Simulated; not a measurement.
# TiRe: a trial structure relaxed, part 2 of 2

Where does TiRe go from the start given, CuAu (L1_0) type (P4/mmm, No. 123)?

DFT r2SCAN, scalar-relativistic, plane waves, PAW. Earlier steps stand in the parts before.

## Step 4: Changing settings: ecutwfc 44.1 Ry, mp_grid.grid [25, 25, 18], preconditioner resta

input.yaml

```yaml
crystal:
  lattice:
    - [3.1017828937, 0.0, 0.0]
    - [0.0, 3.1017828937, 0.0]
    - [0.0, 0.0, 3.1062749455]
  atoms:
    - { symbol: Ti, position: [0.5, 0.5, 0.5] }
    - { symbol: Re, position: [0.0, 0.0, 0.0] }
basis:
  ecutwfc: "44.1 Ry"
kpoints:
  mp_grid: { grid: [25, 25, 18] }
hamiltonian:
  xc: r2scan
scf:
  occupations: { method: gaussian, width: 0.1 }
  mixing: { preconditioner: resta }
output:
  forces: true
  eigenvalues: true
  stress: true
```

Started as:

```
$ dft run input.yaml --threads 1 --pin off --max-ram 2560MiB --backend cpu --events-out ev --progress --plain --runs-dir out
```

Output, shortened:

```text
Warning: RAYON_NUM_THREADS=1 ignored (pool sized by the plan → 1); use --threads N
[...]
Pseudopotentials: kind: paw
Pseudopotential: Ti, paw, valence charge 12, recommended cutoff 500 eV (meta_gga), Ti.paw
Pseudopotential: Re, paw, valence charge 15, recommended cutoff 500 eV (meta_gga), Re.paw
Functional definition: r2SCAN
[...]
Crystal: 2 atoms, lattice volume = 29.886 Å³
Basis set: ecut = 600.0110667240353 eV, 1021 PW (Γ), exchange–correlation on 100×100×100 points (64 copies of the dense FFT grid, shifted against one another)
Bands: 18, of which v1, the nominal top of the filled ones, is band 14 counted from 1 (13 counted from 0)
Symmetry: 16 space group operations
Space group: P4/mmm (ITA 123), of the structure as read, at distance tolerance 3.1e-5 Å
k-points: 910 of 11250
[...]
SCF iter   1: F=—  HF=-13386.072662 eV  |F-HF|=—  |Δ(HF+E_count)|=         —  Δρ=3.16e-2  dr2=4.88e-1  dr2_τ=1.20e-1  ethr=1.77e-3  ⟨swp⟩=4.7  Hψ=67662  notcnv=0
[...]
SCF iter   9: F=-13386.062249 eV  HF=-13386.062249 eV  |F-HF|=2.86e-10  |Δ(HF+E_count)|=   7.53e-8  Δρ=2.21e-6  dr2=5.87e-10  dr2_τ=7.03e-11  ethr=3.70e-10  ⟨swp⟩=5.8  Hψ=65433  notcnv=0
[...]
SCF converged after 9 iterations
Free energy (F): -13386.062249 eV
[...]
E sigma→0 (E₀):  -13386.058637 eV
Entropy (-TS):   -0.007223 eV (-3.611 meV/atom)
Fermi energy:    19.023454 eV
[...]
--- Forces (eV/Å), atoms counted from 1 ---
  atom   1  Ti     0.00000000    -0.00000000     0.00000000
  atom   2  Re    -0.00000000     0.00000000     0.00000000
[...]
--- Stress (GPa, compression-positive) ---
        0.133509       0.000000       0.000000
        0.000000       0.133509       0.000000
        0.000000       0.000000      -0.185124
  P = ⅓ Tr σ = 0.0273 GPa (0.273 kbar)
--- Band table (eV; the first three rows and the last of 910) ---
  k-point 0: bands = ["-61.8890", "-39.3100", "-23.1123", "-23.1088", "-23.1088", "-14.4137", "-14.4129", "-14.4129", "10.9527", "14.7003", "14.7041", "19.0551", "19.0551", "19.0726", "22.3247", "22.3437", "24.1066", "24.1103"]
[...]
```

Wall time 58 s (1 thread of Intel Xeon Platinum 8488C (Sapphire Rapids), shared host); peak memory 0.97 GiB.

| run | ending | energy change | pressure (GPa) | gap (eV) | force (eV/Å) | cycles | time |
| --- | --- | --- | --- | --- | --- | --- | --- |
| step 3 | converged | 0 | 0.0 | 0.00 | 0.00 | - | 4 min |
| variant | converged | -1.0 meV/atom | 0.0 | 0.00 | 0.00 | 9 | 58 s |


## Step 5: Second relaxation, mesh chosen anew

input.yaml

```yaml
crystal:
  lattice:
    - [3.1017828937, 0.0, 0.0]
    - [0.0, 3.1017828937, 0.0]
    - [0.0, 0.0, 3.1062749455]
  atoms:
    - { symbol: Ti, position: [0.5, 0.5, 0.5] }
    - { symbol: Re, position: [0.0, 0.0, 0.0] }
basis:
  ecutwfc: 500
kpoints:
  mp_grid: { grid: [18, 18, 18] }
hamiltonian:
  xc: r2scan
scf:
  occupations: { method: gaussian, width: 0.1 }
output:
  forces: true
  stress: true
  eigenvalues: true
relax:
  adjacent_minimum: "off"
  f_tol: 0.01
  max_steps: 80
  cell: { stress_tol: 0.05 }
```

Started as:

```
$ dft run input.yaml --threads 1 --pin off --max-ram 2560MiB --backend cpu --events-out ev --progress --plain --runs-dir out
```

Output, shortened:

```text
Warning: RAYON_NUM_THREADS=1 ignored (pool sized by the plan → 1); use --threads N
[...]
[... 4 set-up lines as earlier in the session ...]
[...]
Crystal: 2 atoms, lattice volume = 29.886 Å³
Basis set: ecut = 500 eV, 747 PW (Γ), exchange–correlation on 96×96×96 points (64 copies of the dense FFT grid, shifted against one another)
Bands: 18, of which v1, the nominal top of the filled ones, is band 14 counted from 1 (13 counted from 0)
[... 2 set-up lines as earlier in the session ...]
k-points: 550 of 5832
[...]
  atom   2  Re    -0.00000000     0.00000000     0.00000000
[...]
--- Stress (GPa, compression-positive) ---
       -0.001964       0.000000       0.000000
        0.000000      -0.001964       0.000000
        0.000000       0.000000      -0.003944
  P = ⅓ Tr σ = -0.0026 GPa (-0.026 kbar)
--- Band table (eV; the first three rows and the last of 550) ---
  k-point 0: bands = ["-61.8865", "-39.3070", "-23.1086", "-23.1086", "-23.1086", "-14.4102", "-14.4102", "-14.4102", "10.9535", "14.7030", "14.7030", "19.0622", "19.0622", "19.0623", "22.3364", "22.3365", "24.1117", "24.1117"]
[...]
--- Relaxed structure (3 steps of the walk, 3 accepted, 1 SCFs on fresh bases) ---
  F+E_penalty+E_count = -13386.06018221 eV   max|allowed force component| = 1.972e-30 eV/Å   (the final SCF, on the basis selected at the relaxed cell)
  cell:  # Å, volume = 29.8836 Å³
    - [3.1031985136299993, 0.0, 0.0]
    - [0.0, 3.1031985136299993, 0.0]
    - [0.0, 0.0, 3.1032309693784597]
  atoms:
    - { symbol: Ti, position: [0.5, 0.5, 0.5] }
    - { symbol: Re, position: [-1.212716057681352e-36, -2.406483426961433e-37, 0.0] }
```

It took 92 s on 1 thread of Intel Xeon Platinum 8488C (Sapphire Rapids), shared host; peak memory 0.71 GiB.

Step by step:

| step | energy from step 1 (eV/cell) | largest force component (eV/Å) | pressure (GPa) | volume (Å³) |
| --- | --- | --- | --- | --- |
| 1 | 0.0000 | 0.0000 | -0.02 | 29.89 |
| 2 | 0.0000 | 0.0000 | 0.02 | 29.88 |
| 3 | 0.0000 | 0.0000 | 0.00 | 29.88 |
| 4 | 0.0000 | 0.0000 | 0.00 | 29.88 |

Step 1 is the start. Step 4 repeats the geometry before it on a plane-wave basis chosen anew for that cell, so its energy need not be comparable with the rows above.

|  | before | after | change |
| --- | --- | --- | --- |
| a (Å) | 3.102 | 3.103 | 0.0 % |
| b (Å) | 3.102 | 3.103 | 0.0 % |
| c (Å) | 3.106 | 3.103 | -0.1 % |
| volume (Å³/atom) | 14.94 | 14.94 | 0.0 % |
| shortest distance (Å) | 2.688 | 2.687 | 0.0 % |
| space group (0.01 Å) | Pm-3m | Pm-3m | same |

## Step 6: Changed: occupations.method methfessel_paxton, occupations.width 0.05

input.yaml

```yaml
crystal:
  lattice:
    - [3.1031985136, 0.0, 0.0]
    - [0.0, 3.1031985136, 0.0]
    - [0.0, 0.0, 3.1032309694]
  atoms:
    - { symbol: Ti, position: [0.5, 0.5, 0.5] }
    - { symbol: Re, position: [0.0, 0.0, 0.0] }
basis:
  ecutwfc: 500
kpoints:
  mp_grid: { grid: [18, 18, 18] }
hamiltonian:
  xc: r2scan
scf:
  occupations: { method: methfessel_paxton, width: 0.05 }
output:
  forces: true
  eigenvalues: true
  stress: true
```

Started as:

```
$ dft run input.yaml --threads 1 --pin off --max-ram 2560MiB --backend cpu --events-out ev --progress --plain --runs-dir out
```

Output, shortened:

```text
Warning: 32 symmetry operations that the atoms keep within the bar at which the run's group was sought (crystal.symmetry.tolerance 1.0e-5, or twice it) were not taken beside the 16 unitary ones that the detection took (of a slab, those that keep its plane). If the more symmetric cell is [...]
Warning: RAYON_NUM_THREADS=1 ignored (pool sized by the plan → 1); use --threads N
[...]
[... 4 set-up lines as earlier in the session ...]
[...]
Crystal: 2 atoms, lattice volume = 29.884 Å³
Basis set: ecut = 500 eV, 751 PW (Γ), exchange–correlation on 96×96×96 points (64 copies of the dense FFT grid, shifted against one another)
Bands: 18, of which v1, the nominal top of the filled ones, is band 14 counted from 1 (13 counted from 0)
[... 2 set-up lines as earlier in the session ...]
[...]
SCF converged after 7 iterations
Stability not checked: this state was not tested for a lower state beside it, because cold or Methfessel-Paxton smearing, or corrected tetrahedra, fill the levels in a way that the test cannot read (fill_not_monotonic; see scf.lower_state_search)
Free energy (F): -13386.056476 eV
[...]
E sigma→0 (E₀):  -13386.056449 eV
Entropy (-TS):   -0.000107 eV (-0.053 meV/atom)
Fermi energy:    19.015370 eV
[...]
--- Forces (eV/Å), atoms counted from 1 ---
  atom   1  Ti     0.00000000    -0.00000000     0.00000000
  atom   2  Re     0.00000000     0.00000000     0.00000000
[...]
--- Stress (GPa, compression-positive) ---
       -0.036233       0.000000       0.000000
        0.000000      -0.036233       0.000000
        0.000000       0.000000      -0.037962
  P = ⅓ Tr σ = -0.0368 GPa (-0.368 kbar)
--- Band table (eV; the first three rows and the last of 550) ---
  k-point 0: bands = ["-61.8843", "-39.3083", "-23.1066", "-23.1066", "-23.1066", "-14.4115", "-14.4115", "-14.4115", "10.9537", "14.7034", "14.7034", "19.0628", "19.0628", "19.0629", "22.3359", "22.3360", "24.1115", "24.1116"]
[...]
```

Wall time 26 s (1 thread of Intel Xeon Platinum 8488C (Sapphire Rapids), shared host); peak memory 0.67 GiB.

| run | ending | energy change | pressure (GPa) | gap (eV) | force (eV/Å) | cycles | time |
| --- | --- | --- | --- | --- | --- | --- | --- |
| step 5 | converged | 0 | 0.0 | 0.00 | 0.00 | - | 92 s |
| variant | converged | +0.1 meV/atom (σ→0) | 0.0 | 0.00 | 0.00 | 7 | 26 s |

Changing the smearing hardly moves the energy: +0.1 meV/atom.

## Step 7: Results

This closing draws on all 2 parts. Changes of volume or cell count from the first structure of part 1.

Formation energies count from the elements, computed with the same settings in runs not shown here.

```
                          quantity                                                                      value
                              cell  a = 3.103 Å, b = 3.103 Å, c = 3.103 Å, α = 90.00°, β = 90.00°, γ = 90.00°
                       space group                                                            Pm-3m (No. 221)
                            volume                                                              14.94 Å³/atom
                   gap on the mesh                                                               none (metal)
formation energy from the elements                                                             -0.437 eV/atom
```

What this shows: The structure ended in another space group than at the start: P4/mmm to Pm-3m. With -0.44 eV/atom it lies under the elements, which doesn't yet make it stable against other compounds of them. The runs treat Re without spin-orbit coupling.
